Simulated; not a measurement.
# GeH6S (built from SMILES [H][H].[SH][GeH3]): a barrier at many levels of theory

Aim: the barrier and energy of one elementary step (Ge1–H7 formed, S2–H6 formed, Ge1–S2 broken, H6–H7 broken) from LDA up to coupled cluster, on fixed structures, to see where each rung fails.

Computed with an electronic-structure code, Gaussian basis. Level: single points in def2-TZVPP on PBE0-D4/def2-TZVP structures.

Levels: SPW92, PBE-D4, BLYP-D4, r2SCAN-D4, B97M-V, PBE0-D4, B3LYP-D4, r2SCAN0-D4, BHLYP-D4, CAM-B3LYP-D4, wB97X-V, wB97M-V, B2PLYP, PBE-QIDH, RPA on PBE, Hartree-Fock, MP2, CCSD, CCSD(T). The reference is CCSD(T) at the basis limit, from triple and quadruple zeta. Zero-point energies come from PBE0-D4 vibrations.

Correlated methods freeze the cores. Filled d shells of the heavier atoms are correlated. B3LYP uses VWN-RPA correlation. B2PLYP carries no dispersion term here.

23 further runs of the same task are left out: 23 set aside as unsound or not needed.

### 1 Start, saddle and end, as given

Charge 0, multiplicity 1. The folders r, ts and p hold the start, the saddle and the end; their coordinates stand in the first inputs.

| pair | r (Å) | ts (Å) | p (Å) |
| --- | --- | --- | --- |
| Ge1–H7 | 3.897 | 1.835 | 1.535 |
| S2–H6 | 3.156 | 1.693 | 1.341 |
| Ge1–S2 | 2.226 | 2.646 | 3.869 |
| H6–H7 | 0.748 | 0.980 | 3.249 |

### 2 wB97M-V/def2-TZVPP

Contents of r/in.yaml:

```yaml
crystal:
  periodic: [false, false, false]
  atoms:
    - {symbol: Ge, position_ang: [-0.371094, -0.992673, 0.322090]}
    - {symbol: S, position_ang: [1.467158, 0.138403, 0.864785]}
    - {symbol: H, position_ang: [-0.000035, -1.753665, -0.955267]}
    - {symbol: H, position_ang: [-0.743898, -1.970021, 1.447270]}
    - {symbol: H, position_ang: [-1.534211, -0.024535, 0.060813]}
    - {symbol: H, position_ang: [0.348919, 1.842239, -1.544456]}
    - {symbol: H, position_ang: [-0.081312, 2.024396, -2.128103]}
    - {symbol: H, position_ang: [0.914573, 0.735957, 1.932870]}
basis:
  gaussian: {orbitals: def2-TZVPP}
hamiltonian: {xc: {name: wB97M-V}}
```

Contents of ts/in.yaml:

```yaml
crystal:
  periodic: [false, false, false]
  atoms:
    - {symbol: Ge, position_ang: [-0.580680, -0.597927, -0.179473]}
    - {symbol: S, position_ang: [1.730819, 0.395477, 0.638932]}
    - {symbol: H, position_ang: [0.060701, -1.486233, -1.242958]}
    - {symbol: H, position_ang: [-0.679262, -1.236220, 1.221315]}
    - {symbol: H, position_ang: [-2.042763, -0.214717, -0.534234]}
    - {symbol: H, position_ang: [0.619708, 0.992379, -0.490402]}
    - {symbol: H, position_ang: [-0.224119, 1.010161, -0.988259]}
    - {symbol: H, position_ang: [1.115694, 1.137179, 1.575079]}
basis:
  gaussian: {orbitals: def2-TZVPP}
hamiltonian: {xc: {name: wB97M-V}}
```

Contents of p/in.yaml:

```yaml
crystal:
  periodic: [false, false, false]
  atoms:
    - {symbol: Ge, position_ang: [-1.186171, -0.658920, -0.468724]}
    - {symbol: S, position_ang: [2.285342, 0.553988, 0.735442]}
    - {symbol: H, position_ang: [-0.135004, -1.512665, -1.186059]}
    - {symbol: H, position_ang: [-1.075004, -0.852311, 1.048720]}
    - {symbol: H, position_ang: [-2.590203, -1.085721, -0.928629]}
    - {symbol: H, position_ang: [2.095505, 1.586562, -0.099636]}
    - {symbol: H, position_ang: [-0.980018, 0.821981, -0.815596]}
    - {symbol: H, position_ang: [1.585652, 1.147184, 1.714482]}
basis:
  gaussian: {orbitals: def2-TZVPP}
hamiltonian: {xc: {name: wB97M-V}}
```

No record of the launch command was kept for these runs.

Further steps of the session: CCSD(T)/def2-TZVPP; MP2/def2-QZVPP; Vibrations of the start structure; Vibrations of the end structure.

**Question.** What will these runs give? Wanted: barrier, CCSD(T)/CBS; reverse barrier, CCSD(T)/CBS; step energy, CCSD(T)/CBS; barrier with zero-point energy; step energy with zero-point energy; imaginary mode at the saddle; largest T1 diagnostic.

**Answer**, as computed:

```
                          quantity          value
              barrier, CCSD(T)/CBS  62.1 kcal/mol
      reverse barrier, CCSD(T)/CBS  57.3 kcal/mol
          step energy, CCSD(T)/CBS  +4.8 kcal/mol
    barrier with zero-point energy  62.3 kcal/mol
step energy with zero-point energy  +6.0 kcal/mol
      imaginary mode at the saddle     1422i cm⁻¹
             largest T1 diagnostic          0.014
```

wB97X-V is the best functional here (-0.1 kcal/mol from CCSD(T)/CBS); SPW92 is the worst (-18.5 kcal/mol). Mean unsigned error by rung: LDA 18.5, GGA 9.9, meta-GGA 6.8, hybrid 4.1, range-separated hybrid 1.0, double hybrid 1.8 kcal/mol. PBE-D4 gives a barrier 11.7 kcal/mol too low, outside chemical accuracy (1 kcal/mol). Every functional without exact exchange puts the barrier too low, the usual mark of self-interaction error, which favours the spread-out density of a saddle. The barrier rises with the share of exact exchange, from BLYP-D4 through B3LYP-D4 to BHLYP-D4 (-8.0, -4.3, +1.3 kcal/mol). Hartree-Fock, with no correlation, is off by +12.8 kcal/mol. Zero-point motion raises the barrier by 0.2 kcal/mol.

Timing: 135 of the runs behind this (inputs of 2 to 8 atoms) took 0.1 to 84 s of wall time each (median 2.1 s), on 2 threads (processor not recorded). Of these: BLYP-D4/def2-TZVPP (7 runs, 2 to 8 atoms), 0.15 to 2 s each; PBE0-D4/def2-TZVP relaxation (4 runs, 2 to 6 atoms), 0.2 to 7.5 s each; BHLYP-D4/def2-TZVPP (7 runs, 2 to 8 atoms), 0.15 to 2.8 s each; B97M-V/def2-TZVPP (7 runs, 2 to 8 atoms), 0.25 to 6.5 s each; CCSD(T)/def2-TZVPP (7 runs, 2 to 8 atoms), 0.15 to 30 s each; PBE0-D4/def2-TZVP (2 runs, 8 atoms), 37 to 49 s each. Each time covers all that its run computed. The program was a development build.
